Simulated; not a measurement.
**k/cubic_perovskite: the cell at several levels of theory**

How does the equilibrium cell of k/cubic_perovskite (cubic perovskite A host) depend on the functional? It is relaxed with PBE, r2SCAN and PBEsol. This is a trial cell built on a prototype, not taken from a measured structure, and it needn't be the compound's ground state.

The runs shown are made with an electronic-structure code. PAW datasets, plane waves, zero pressure. All values are calculated for a non-magnetic cell, which may be hypothetical.

### 1 The cell

This is the cell as the run starts from it, not yet at rest; its lengths are not the crystal's.

The symmetry is P4/mmm (No. 123, tetragonal); conventional cell a = 3.811 Å, c = 7.623 Å, 11.07 Å³ an atom. Around Ca lie 12 O at 2.70 Å; around Ti lie 6 O at 1.91 Å; around O lie 2 Ti at 1.91 Å and 2 Ca at 2.70 Å and 2 Sr at 2.70 Å; around O lie 2 Ti at 1.91 Å and 4 Ca at 2.70 Å; around Sr lie 12 O at 2.70 Å.

Structure file:

```xyz
10
Lattice="3.8113 0.0000 0.0000 0.0000 3.8113 0.0000 0.0000 0.0000 7.6227" Properties=species:S:1:pos:R:3 pbc="T T T"
Ca    0.0000    0.0000    0.0000
Ti    1.9057    1.9057    1.9057
O     0.0000    1.9057    1.9057
O     1.9057    0.0000    1.9057
O     1.9057    1.9057    0.0000
Sr    0.0000    0.0000    3.8113
Ti    1.9057    1.9057    5.7170
O     0.0000    1.9057    5.7170
O     1.9057    0.0000    5.7170
O     1.9057    1.9057    3.8113
```

### 2 Relaxation with PBE

Contents of input.yaml:

```yaml
crystal:
  lattice:
    - [3.81132678, 0.0, 0.0]
    - [0.0, 3.81132678, 0.0]
    - [0.0, 0.0, 7.62265355]
  atoms:
    - { symbol: Ca, position: [0.0, 0.0, 0.0] }
    - { symbol: Ti, position: [0.5, 0.5, 0.25] }
    - { symbol: O, position: [0.0, 0.5, 0.25] }
    - { symbol: O, position: [0.5, 0.0, 0.25] }
    - { symbol: O, position: [0.5, 0.5, 0.0] }
    - { symbol: Sr, position: [0.0, 0.0, 0.5] }
    - { symbol: Ti, position: [0.5, 0.5, 0.75] }
    - { symbol: O, position: [0.0, 0.5, 0.75] }
    - { symbol: O, position: [0.5, 0.0, 0.75] }
    - { symbol: O, position: [0.5, 0.5, 0.5] }
kpoints:
  mp_grid: { grid: [6, 6, 4] }
hamiltonian:
  xc: pbe
scf:
  occupations: { method: fermi_dirac, width: 0.02 }
relax:
  f_tol: 0.005
  cell: {}
output:
  write_density: true
  write_potential: true
  elf: true
  volumetric_format: npy
```

Launch:

```sh
dft run input.yaml --threads 2 --pin off --max-ram 29491MiB --backend cpu --events-out ev --progress --plain --runs-dir out
```

The log of the run:

```text
Engine: dft, x86_64-unknown-linux-gnu
Pseudopotentials: kind: paw
Pseudopotential: Ca, paw, valence charge 10, recommended cutoff 420 eV (normal), Ca.paw
Pseudopotential: Ti, paw, valence charge 12, recommended cutoff 420 eV (normal), Ti.paw
Pseudopotential: O, paw, valence charge 6, recommended cutoff 420 eV (normal), O.paw
Pseudopotential: Sr, paw, valence charge 10, recommended cutoff 420 eV (normal), Sr.paw
Functional definition: PBE
  parameter kappa = 0.804
  parameter beta = 0.06672455060314922
  exchange = pbe_x(kappa = kappa, mu = beta*pi^2/3)
  correlation = pbe_c(beta = beta)
Crystal: 10 atoms, lattice volume = 110.728 Å³
Basis set: ecut = 420 eV, 2153 PW (Γ), exchange–correlation on 54×54×108 points (8 copies of the dense FFT grid, shifted against one another)
Bands: 50, of which v1, the nominal top of the filled ones, is band 40 counted from 1 (39 counted from 0)
Symmetry: 16 space group operations
Space group: P4/mmm (ITA 123), of the structure as read, at distance tolerance 4.8e-5 Å
k-points: 30 of 144
Non-local potential: Ca, projectors of the file, l = 0: 3, l = 1: 2, l = 2: 2
Non-local potential: Ti, projectors of the file, l = 0: 3, l = 1: 2, l = 2: 3, l = 3: 1
Non-local potential: O, projectors of the file, l = 0: 2, l = 1: 2, l = 2: 1
Non-local potential: Sr, projectors of the file, l = 0: 3, l = 1: 2, l = 2: 2
PAW form: soft (Blöchl's): semilocal exchange-correlation on the pseudo side does not see the compensation charge
PAW one-centre angular grid: Ca, 110 points (default); XC on 64 Gauss nodes
PAW one-centre angular grid: Ti, 590 points (default); XC on 64 Gauss nodes
PAW one-centre angular grid: O, 110 points (default); XC on 64 Gauss nodes
PAW one-centre angular grid: Sr, 110 points (default); XC on 64 Gauss nodes
Initial density: superposition of atomic densities (neutral atoms: chi_scale 0, normalization atom), corrected by the library's trained network
Initial wavefunctions: pseudopotential atomic-orbital guess
Functional: x = pbe(κ = 0.804, μ = 0.2195149727645171), c = pbe(β = 0.06672455060314922)
SCF iter   1: F=—  HF=-13780.882669 eV  |F-HF|=—  |Δ(HF+E_count)|=         —  Δρ=2.19e-3  dr2=4.00e-3  ethr=1.77e-3  ⟨swp⟩=9.7  Hψ=7252  notcnv=0  defer=8
preconditioner: auto → Resta (q_TF=auto, 2.584 Å⁻¹)  ε∞=5.4  [insulator: Δε(μ)=1.989 eV  Ē_g=13.056 eV  σ=0.020 eV  W_gap=1.00  n_scr=38 (ndim 8)  ℏωp=27.3 eV  f_vac=0.000  D(μ)=0.00/eV (n_scr^D=0)  ε∞_Penn≈5.4]
SCF iter   2: F=—  HF=-13780.884342 eV  |F-HF|=—  |Δ(HF+E_count)|=   1.67e-3  Δρ=1.05e-3  dr2=5.39e-4  ethr=4.99e-6  ⟨swp⟩=3.0  Hψ=2758  notcnv=0  defer=117
SCF iter   3: F=—  HF=-13780.884560 eV  |F-HF|=—  |Δ(HF+E_count)|=   2.18e-4  Δρ=2.22e-4  dr2=4.91e-5  ethr=6.74e-7  ⟨swp⟩=2.0  Hψ=1876  notcnv=0  defer=117
SCF iter   4: F=—  HF=-13780.883519 eV  |F-HF|=—  |Δ(HF+E_count)|=   1.04e-3  Δρ=6.13e-5  dr2=7.35e-6  ethr=6.13e-8  ⟨swp⟩=2.0  Hψ=2528  notcnv=0  defer=117
SCF iter   5: F=—  HF=-13780.883519 eV  |F-HF|=—  |Δ(HF+E_count)|=   7.69e-7  Δρ=2.37e-5  dr2=7.01e-7  ethr=9.18e-9  ⟨swp⟩=2.0  Hψ=1879  notcnv=0  defer=117
SCF iter   6: F=-13780.883519 eV  HF=-13780.883519 eV  |F-HF|=3.26e-8  |Δ(HF+E_count)|=   1.03e-7  Δρ=6.74e-6  dr2=5.47e-8  ethr=1.25e-10  ⟨swp⟩=9.9  Hψ=10264  notcnv=0
SCF 1 converged in 6 iterations: F = -13780.883519 eV  dr2 = 5.47e-8
relax step   1: F+E_penalty+E_count = -13780.88351854 eV  Δ(F+E_penalty+E_count) = +0.000e0 eV  max|allowed force component| = 2.978e-1 eV/Å  Δτ_max = 0.0000 Å  P = +15.666 GPa  Ω = 110.728 Å³  (6 SCF iters, dr2 threshold 1.00e-7 eV, accepted)
Crystal: 10 atoms, lattice volume = 117.853 Å³
Basis set: ecut = 420 eV, 2355 PW (Γ), exchange–correlation on 54×54×108 points (8 copies of the dense FFT grid, shifted against one another)
Initial density: handed on by an earlier stage of this run
Initial wavefunctions: those handed on with the density
iter 1 solved again at ethr=8.64e-5 eV; its pass at ethr=3.10e-3 eV (dr2=6.92e-2 eV) is discarded
SCF iter   1: F=—  HF=-13781.268132 eV  |F-HF|=—  |Δ(HF+E_count)|=         —  Δρ=9.01e-3  dr2=7.01e-2  ethr=8.64e-5  ⟨swp⟩=2.4  Hψ=7625  notcnv=0  defer=2
preconditioner: auto → Resta (q_TF=auto, 2.558 Å⁻¹)  ε∞=5.4  [insulator: Δε(μ)=1.824 eV  Ē_g=12.674 eV  σ=0.020 eV  W_gap=1.00  n_scr=38 (ndim 8)  ℏωp=26.5 eV  f_vac=0.003  D(μ)=0.00/eV (n_scr^D=0)  ε∞_Penn≈5.4]
SCF iter   2: F=—  HF=-13781.254147 eV  |F-HF|=—  |Δ(HF+E_count)|=   1.40e-2  Δρ=2.81e-3  dr2=6.97e-3  ethr=8.64e-5  ⟨swp⟩=2.8  Hψ=2433  notcnv=0  defer=1
SCF iter   3: F=—  HF=-13781.254111 eV  |F-HF|=—  |Δ(HF+E_count)|=   3.58e-5  Δρ=9.85e-4  dr2=8.95e-4  ethr=8.72e-6  ⟨swp⟩=2.1  Hψ=2330  notcnv=0
SCF iter   4: F=—  HF=-13781.253236 eV  |F-HF|=—  |Δ(HF+E_count)|=   8.76e-4  Δρ=1.46e-4  dr2=1.63e-5  ethr=1.12e-6  ⟨swp⟩=2.0  Hψ=2447  notcnv=0
SCF iter   5: F=—  HF=-13781.253262 eV  |F-HF|=—  |Δ(HF+E_count)|=   2.60e-5  Δρ=3.25e-5  dr2=1.19e-6  ethr=2.04e-8  ⟨swp⟩=2.0  Hψ=2372  notcnv=0
SCF iter   6: F=-13781.253263 eV  HF=-13781.253263 eV  |F-HF|=4.18e-8  |Δ(HF+E_count)|=   1.45e-6  Δρ=1.03e-5  dr2=1.44e-7  ethr=1.25e-9  ⟨swp⟩=9.9  Hψ=10639  notcnv=0
SCF 2 converged in 6 iterations: F = -13781.253263 eV  dr2 = 1.44e-7
relax step   2: F+E_penalty+E_count = -13781.25326310 eV  Δ(F+E_penalty+E_count) = -3.697e-1 eV  max|allowed force component| = 3.390e-1 eV/Å  Δτ_max = 0.0316 Å  P = +1.900 GPa  Ω = 117.853 Å³  energy of the carried Pulay correction = -2.727e-2 eV  (6 SCF iters, dr2 threshold 1.00e-6 eV, accepted)
Crystal: 10 atoms, lattice volume = 118.953 Å³
iter 1 solved again at ethr=2.24e-6 eV; its pass at ethr=3.10e-3 eV (dr2=1.79e-3 eV) is discarded
SCF iter   1: F=—  HF=-13781.261024 eV  |F-HF|=—  |Δ(HF+E_count)|=         —  Δρ=1.43e-3  dr2=1.59e-3  ethr=2.24e-6  ⟨swp⟩=2.6  Hψ=7207  notcnv=0  defer=1
preconditioner: auto → Resta (q_TF=auto, 2.554 Å⁻¹)  ε∞=5.3  [insulator: Δε(μ)=1.864 eV  Ē_g=12.647 eV  σ=0.020 eV  W_gap=1.00  n_scr=38 (ndim 8)  ℏωp=26.4 eV  f_vac=0.000  D(μ)=0.00/eV (n_scr^D=0)  ε∞_Penn≈5.3]
SCF iter   2: F=—  HF=-13781.260748 eV  |F-HF|=—  |Δ(HF+E_count)|=   2.76e-4  Δρ=5.15e-4  dr2=1.83e-4  ethr=1.99e-6  ⟨swp⟩=2.1  Hψ=2125  notcnv=0
SCF iter   3: F=—  HF=-13781.259520 eV  |F-HF|=—  |Δ(HF+E_count)|=   1.23e-3  Δρ=1.79e-4  dr2=2.54e-5  ethr=2.29e-7  ⟨swp⟩=2.5  Hψ=2421  notcnv=0
iter 4 did not close the SCF: its close was put off for the readings that it lacked (scf_convergence_deferred on its scf_iter line)
SCF iter   4: F=-13781.259529 eV  HF=-13781.259528 eV  |F-HF|=4.60e-7  |Δ(HF+E_count)|=   8.80e-6  Δρ=3.07e-5  dr2=5.69e-7  ethr=3.18e-8  ⟨swp⟩=2.4  Hψ=2509  notcnv=0
iter 5 did not close the SCF: its close was put off for the readings that it lacked (scf_convergence_deferred on its scf_iter line)
SCF iter   5: F=-13781.259529 eV  HF=-13781.259529 eV  |F-HF|=2.70e-8  |Δ(HF+E_count)|=   5.73e-7  Δρ=7.08e-6  dr2=5.90e-8  ethr=7.11e-10  ⟨swp⟩=2.0  Hψ=2271  notcnv=0
SCF iter   6: F=-13781.259529 eV  HF=-13781.259529 eV  |F-HF|=1.10e-9  |Δ(HF+E_count)|=   4.83e-8  Δρ=2.98e-6  dr2=7.91e-9  ethr=7.38e-11  ⟨swp⟩=6.9  Hψ=9995  notcnv=0
SCF 3 converged in 6 iterations: F = -13781.259529 eV  dr2 = 7.91e-9
relax step   3: F+E_penalty+E_count = -13781.25952900 eV  Δ(F+E_penalty+E_count) = -6.266e-3 eV  max|allowed force component| = 1.714e-1 eV/Å  Δτ_max = 0.0065 Å  P = +0.131 GPa  Ω = 118.953 Å³  energy of the carried Pulay correction = -3.133e-2 eV  (6 SCF iters, dr2 threshold 1.00e-6 eV, accepted)
[... 12 lines left out ...]
relax step   4: F+E_penalty+E_count = -13781.26008641 eV  Δ(F+E_penalty+E_count) = -5.574e-4 eV  max|allowed force component| = 7.318e-2 eV/Å  Δτ_max = 0.0045 Å  P = -0.131 GPa  Ω = 119.124 Å³  energy of the carried Pulay correction = -3.196e-2 eV  (6 SCF iters, dr2 threshold 1.00e-6 eV, accepted)
[... 12 lines left out ...]
relax step   5: F+E_penalty+E_count = -13781.26051540 eV  Δ(F+E_penalty+E_count) = -4.290e-4 eV  max|allowed force component| = 6.525e-3 eV/Å  Δτ_max = 0.0030 Å  P = -0.060 GPa  Ω = 119.083 Å³  energy of the carried Pulay correction = -3.181e-2 eV  (6 SCF iters, dr2 threshold 3.35e-7 eV, accepted)
[... 12 lines left out ...]
relax step   6: F+E_penalty+E_count = -13781.26066659 eV  Δ(F+E_penalty+E_count) = -1.512e-4 eV  max|allowed force component| = 1.820e-4 eV/Å  Δτ_max = 0.0003 Å  P = +0.001 GPa  Ω = 119.045 Å³  energy of the carried Pulay correction = -3.166e-2 eV  (6 SCF iters, accepted)
[... 10 lines left out ...]
relax step   7: F+E_penalty+E_count = -13781.30841252 eV  Δ(F+E_penalty+E_count) = -4.775e-2 eV  max|allowed force component| = 3.171e-4 eV/Å  Δτ_max = 0.0000 Å  P = +0.660 GPa  Ω = 119.045 Å³  stress off target by 6.63e-1 GPa  SCF on the basis re-selected at this cell (its energy is not comparable with the rows above)  (7 SCF iters)
[... 13 lines left out ...]
relax step   8: F+E_penalty+E_count = -13781.30777110 eV  Δ(F+E_penalty+E_count) = +6.414e-4 eV  max|allowed force component| = 1.290e-4 eV/Å  Δτ_max = 0.0001 Å  P = +0.034 GPa  Ω = 119.467 Å³  energy of the carried Pulay correction = -1.553e-3 eV  (6 SCF iters, dr2 threshold 1.00e-6 eV, accepted)
iter 1 solved again at ethr=3.22e-7 eV; its pass at ethr=3.10e-3 eV (dr2=2.58e-4 eV) is discarded
SCF iter   1: F=—  HF=-13781.310499 eV  |F-HF|=—  |Δ(HF+E_count)|=         —  Δρ=4.54e-5  dr2=8.28e-7  ethr=3.22e-7  ⟨swp⟩=4.2  Hψ=11386  notcnv=0
preconditioner: auto → Resta (q_TF=auto, 2.552 Å⁻¹)  ε∞=5.3  [insulator: Δε(μ)=1.864 eV  Ē_g=12.628 eV  σ=0.020 eV  W_gap=1.00  n_scr=38 (ndim 8)  ℏωp=26.3 eV  f_vac=0.000  D(μ)=0.00/eV (n_scr^D=0)  ε∞_Penn≈5.3]
SCF iter   2: F=—  HF=-13781.309231 eV  |F-HF|=—  |Δ(HF+E_count)|=   1.27e-3  Δρ=1.95e-5  dr2=1.56e-7  ethr=1.04e-9  ⟨swp⟩=3.0  Hψ=3037  notcnv=0
SCF iter   3: F=—  HF=-13781.309231 eV  |F-HF|=—  |Δ(HF+E_count)|=   4.76e-7  Δρ=1.22e-5  dr2=5.39e-8  ethr=1.95e-10  ⟨swp⟩=1.0  Hψ=1497  notcnv=0
SCF iter   4: F=—  HF=-13781.309231 eV  |F-HF|=—  |Δ(HF+E_count)|=   3.07e-7  Δρ=5.91e-7  dr2=1.69e-10  ethr=6.74e-11  ⟨swp⟩=2.3  Hψ=2074  notcnv=0
iter 5 did not close the SCF: its close was put off for the readings that it lacked (scf_convergence_deferred on its scf_iter line)
SCF iter   5: F=-13781.309231 eV  HF=-13781.309231 eV  |F-HF|=2.36e-11  |Δ(HF+E_count)|=  1.95e-10  Δρ=1.69e-7  dr2=1.70e-11  ethr=1.00e-12  ⟨swp⟩=2.1  Hψ=1801  notcnv=0
SCF iter   6: F=-13781.309231 eV  HF=-13781.309231 eV  |F-HF|=0.00e0  |Δ(HF+E_count)|=  2.36e-11  Δρ=5.21e-8  dr2=3.04e-12  ethr=1.00e-12  ⟨swp⟩=6.6  Hψ=7419  notcnv=0
SCF 9 converged in 6 iterations: F = -13781.309231 eV  dr2 = 3.04e-12
relax step   9: F+E_penalty+E_count = -13781.30923141 eV  Δ(F+E_penalty+E_count) = -1.460e-3 eV  max|allowed force component| = 1.188e-4 eV/Å  Δτ_max = 0.0000 Å  P = +0.042 GPa  Ω = 119.467 Å³  stress off target by 4.65e-2 GPa  SCF on the basis re-selected at this cell (its energy is not comparable with the rows above)  (6 SCF iters)
basis re-selected at this cell: Δ(F+E_penalty+E_count) = -1.460e-3 eV, ΔP = +0.008 GPa vs the last step (what re-selecting the basis moved, of the pressure what is left beyond the Pulay correction that the steps carried, after the strain that the cell walked since its last selection, with what the two solves' SCF thresholds leave and, on support functions, any second-order correction that the steps lacked; it is no measure of the basis error at this ecutwfc). This SCF's stress stands 4.65e-2 GPa from its target on what of the cell is left free (relax.cell.stress_tol is 5.00e-2 GPa) and its largest allowed force component is 1.19e-4 eV/Å (relax.f_tol is 5.00e-3 eV/Å): within both
SCF converged after 6 iterations
Free energy (F): -13781.309231 eV
Harris-Foulkes:  -13781.309231 eV  (|F-HF|=0.00e0)
Internal energy: -13781.309231 eV  (E = F + TS)
E sigma→0 (E₀):  -13781.309231 eV
Fermi energy:    10.343832 eV
--- Per-component energies (eV) ---
  E_band       = -506.497451
  E_kinetic    = 2123.821423
  E_local      = -4901.348108  (includes V_loc(G=0)·N_el)
  E_nonlocal   = 556.709344
  E_hartree    = 1758.868773
  E_xc         = -955.467520
  E_vxc        = -1151.725792  (∫ρ·V_xc dr)
  E_paw        = -6590.526199  (= ΣΔE_a)
  E_vpaw       = -651.706988  (= ΣTr[D̂ρ^β])
  E_aug_tail   = 0.015122  (compensation charges beyond the density's cutoff)
  E_ewald      = -5773.382066
  E_smearing   = -0.000000  (= −TS)
  E_closure    = -0.000000  (closes the sum)
  Σ components = -13781.309231   (vs F -13781.309231, Δ=0.00e0)
--- Forces (eV/Å), atoms counted from 1 ---
  atom   1  Ca     0.00000000     0.00000000     0.00000000
  atom   2  Ti     0.00000000     0.00000000    -0.00011882
  atom   3  O      0.00000000     0.00000000     0.00003159
  atom   4  O      0.00000000     0.00000000     0.00003159
  atom   5  O     -0.00000000     0.00000000     0.00000000
  atom   6  Sr     0.00000000     0.00000000     0.00000000
  atom   7  Ti     0.00000000     0.00000000     0.00011882
  atom   8  O      0.00000000     0.00000000    -0.00003159
  atom   9  O      0.00000000     0.00000000    -0.00003159
  atom  10  O      0.00000000     0.00000000     0.00000000
  max |Σ_I F_I| component: 3.35e-30 eV/Å
--- Stress (GPa, compression-positive) ---
        0.046461       0.000000       0.000000
        0.000000       0.046461       0.000000
        0.000000       0.000000       0.033924
  P = ⅓ Tr σ = 0.0423 GPa (0.423 kbar)
--- Band table (eV; the first three rows and the last of 30) ---
  k-point 0: bands = ["-47.0383", "-47.0370", "-29.9121", "-23.4910", "-23.3213", "-23.2969", "-23.2951", "-23.2951", "-23.2920", "-23.2920", "-10.9912", "-10.8661", "-10.8661", "-8.0507", "-7.8490", "-7.0329", "-7.0305", "-6.9926", "-6.7146", "-5.4160", "-5.4160", "-5.1492", "5.0709", "6.4138", "6.4138", "6.4865", "6.6083", "6.6083", "6.8291", "7.0384", "7.0384", "7.4878", "8.2556", "8.2556", "8.2583", "8.6734", "8.6734", "8.9965", "8.9983", "8.9983", "11.2726", "11.2743", "11.2743", "11.4416", "13.1807", "13.1807", "13.6930", "13.6965", "13.7113", "14.3736"]
  k-point 1: bands = ["-47.0381", "-47.0372", "-29.9121", "-23.4867", "-23.3300", "-23.2946", "-23.2946", "-23.2927", "-23.2925", "-23.2925", "-10.9893", "-10.8661", "-10.8661", "-8.0840", "-7.7805", "-7.0251", "-7.0138", "-6.9981", "-6.7828", "-5.4161", "-5.4161", "-5.1497", "5.2939", "6.2996", "6.3803", "6.3803", "6.6065", "6.6065", "7.0369", "7.2100", "7.2100", "7.5856", "8.0561", "8.0561", "8.1285", "8.5137", "8.7020", "8.7020", "8.9061", "8.9061", "11.2959", "11.4160", "11.6193", "11.6193", "12.9382", "12.9382", "13.6981", "13.7097", "14.1457", "14.5518"]
  k-point 2: bands = ["-47.0378", "-47.0375", "-29.9121", "-23.4822", "-23.3376", "-23.2938", "-23.2938", "-23.2933", "-23.2933", "-23.2898", "-10.9874", "-10.8661", "-10.8661", "-8.1100", "-7.7108", "-7.0144", "-7.0088", "-6.9964", "-6.8574", "-5.4161", "-5.4161", "-5.1504", "5.7378", "5.8959", "6.3540", "6.3540", "6.6051", "6.6051", "7.5864", "7.5864", "7.6415", "7.6415", "7.6489", "7.6560", "7.8207", "7.8632", "8.7810", "8.7810", "8.7846", "8.7846", "11.3457", "11.3640", "12.2725", "12.2725", "12.3702", "12.3702", "13.7045", "13.7059", "14.7122", "14.9822"]
  k-point 29: bands = ["-47.0353", "-47.0350", "-29.9014", "-23.4074", "-23.3601", "-23.3601", "-23.3595", "-23.3595", "-23.3320", "-23.3206", "-10.9682", "-10.9682", "-10.8955", "-7.0744", "-6.9900", "-6.9393", "-6.9393", "-6.6227", "-6.6227", "-5.5169", "-5.3457", "-5.3457", "4.9107", "4.9206", "4.9888", "5.1391", "5.2274", "5.2302", "5.5754", "5.5754", "6.0760", "6.0760", "6.1649", "6.3288", "8.7225", "8.7225", "8.7436", "8.7436", "9.3517", "9.3693", "13.4327", "13.4327", "13.4430", "13.4430", "13.6953", "13.7247", "15.3142", "15.8869", "15.8869", "16.1354"]
--- Relaxed structure (7 steps of the walk, 7 accepted, 2 SCFs on fresh bases) ---
  F+E_penalty+E_count = -13781.30923141 eV   max|allowed force component| = 1.188e-4 eV/Å   (the final SCF, on the basis selected at the relaxed cell)
  cell:  # Å, volume = 119.4665 Å³
    - [3.9096203354068995, 5.947254547246014e-34, 0.0]
    - [5.947254547246014e-34, 3.9096203354068995, 0.0]
    - [0.0, 0.0, 7.815865508672054]
  atoms:
    - { symbol: Ca, position: [2.905945465386621e-36, -1.2904347088917029e-36, 2.862463652342008e-20] }
    - { symbol: Ti, position: [0.5, 0.5, 0.24668137960640504] }
    - { symbol: O, position: [-5.075997714851726e-36, 0.5, 0.24447374479597772] }
    - { symbol: O, position: [0.5, -1.8949404520627574e-36, 0.24447374479597772] }
    - { symbol: O, position: [0.5, 0.5, 2.862463652342008e-20] }
    - { symbol: Sr, position: [9.073754573516703e-37, -1.1177187822713985e-36, 0.49999999999999994] }
    - { symbol: Ti, position: [0.5, 0.5, 0.7533186203935949] }
    - { symbol: O, position: [-7.012883463379415e-36, 0.5, 0.7555262552040222] }
    - { symbol: O, position: [0.5, -1.9751299894221838e-36, 0.7555262552040222] }
    - { symbol: O, position: [0.5, 0.5, 0.49999999999999994] }
```

Wall time 32 s (2 threads of AMD EPYC 7R13 (Zen 3), shared host); peak memory 0.66 GiB.

Ionic steps:

| step | energy change (meV/atom) | largest force (eV/Å) | pressure (GPa) | volume (Å³/atom) |
| --- | --- | --- | --- | --- |
| 1 | 0.0 | 0.2978 | 15.67 | 11.073 |
| 2 | -37.0 | 0.3390 | 1.90 | 11.785 |
| 3 | -37.6 | 0.1714 | 0.13 | 11.895 |
| 4 | -37.7 | 0.0732 | -0.13 | 11.912 |
| 5 | -37.7 | 0.0065 | -0.06 | 11.908 |
| 6 | -37.7 | 0.0002 | 0.00 | 11.904 |
| 7 | -42.5 | 0.0003 | 0.66 | 11.904 |
| 8 | -42.4 | 0.0001 | 0.03 | 11.947 |
| 9 | -42.6 | 0.0001 | 0.04 | 11.947 |

Steps 7, 9 solve the same cell on a plane-wave basis chosen anew, so the energy can jump there without a move.

The table lists every geometry solved, with passes on a fresh basis, whose energies don't compare exactly with the rows above.

|  | before | after | change |
| --- | --- | --- | --- |
| a (Å) | 3.811 | 3.910 | +2.58 % |
| c (Å) | 7.623 | 7.816 | +2.53 % |
| volume (Å³/atom) | 11.073 | 11.947 | +7.89 % |
| shortest distance (Å) | 1.906 | 1.928 | +1.17 % |
| space group | P4/mmm | P4/mmm | same |

Density in a lattice plane of the grid's cell (edges 3.91 and 7.82 Å, at 1.000 of the third edge), which holds Ca and O and Sr.

Values in e/Å³, 12 rows by 6 columns:
```
2.31 0.61 0.09 0.12 0.09 0.61
0.08 0.09 0.53 1.98 0.53 0.09
0.03 0.10 1.60 7.63 1.60 0.10
0.14 0.11 0.41 1.31 0.41 0.11
2.11 0.85 0.11 0.09 0.11 0.85
1.04 2.10 0.14 0.03 0.14 2.10
2.11 0.85 0.11 0.09 0.11 0.85
0.14 0.11 0.41 1.31 0.41 0.11
0.03 0.10 1.60 7.63 1.60 0.10
0.08 0.09 0.53 1.98 0.53 0.09
2.31 0.61 0.09 0.12 0.09 0.61
6.90 2.31 0.08 0.03 0.08 2.31
```
Columns run along the first of these edges and rows up along the second, over one cell in 6 and 12 even steps from the bottom left corner. Atoms in the plane (fractional): Ca at (0.00, 0.00), O at (0.50, 0.24), Sr at (0.00, 0.50), O at (0.50, 0.76).

ELF in the same plane.

Values, 12 rows by 6 columns:
```
0.84 0.54 0.07 0.26 0.07 0.54
0.05 0.06 0.71 0.81 0.71 0.06
0.01 0.20 0.81 0.22 0.81 0.20
0.18 0.06 0.61 0.80 0.61 0.06
0.85 0.76 0.06 0.16 0.06 0.76
0.00 0.85 0.18 0.02 0.18 0.85
0.85 0.76 0.06 0.16 0.06 0.76
0.18 0.06 0.61 0.80 0.61 0.06
0.01 0.20 0.81 0.22 0.81 0.20
0.05 0.06 0.71 0.81 0.71 0.06
0.84 0.54 0.07 0.26 0.07 0.54
0.74 0.84 0.05 0.01 0.05 0.84
```
Columns run along the first of these edges and rows up along the second, over one cell in 6 and 12 even steps from the bottom left corner. Atoms in the plane (fractional): Ca at (0.00, 0.00), O at (0.50, 0.24), Sr at (0.00, 0.50), O at (0.50, 0.76).

Both are smooth fields of the valence electrons: close to the nuclei they are not physical.

The highest ELF values outside the cores: 0.83 in the shell around O, 0.6 Å from O.

(Part 1 of 3 ends here.)
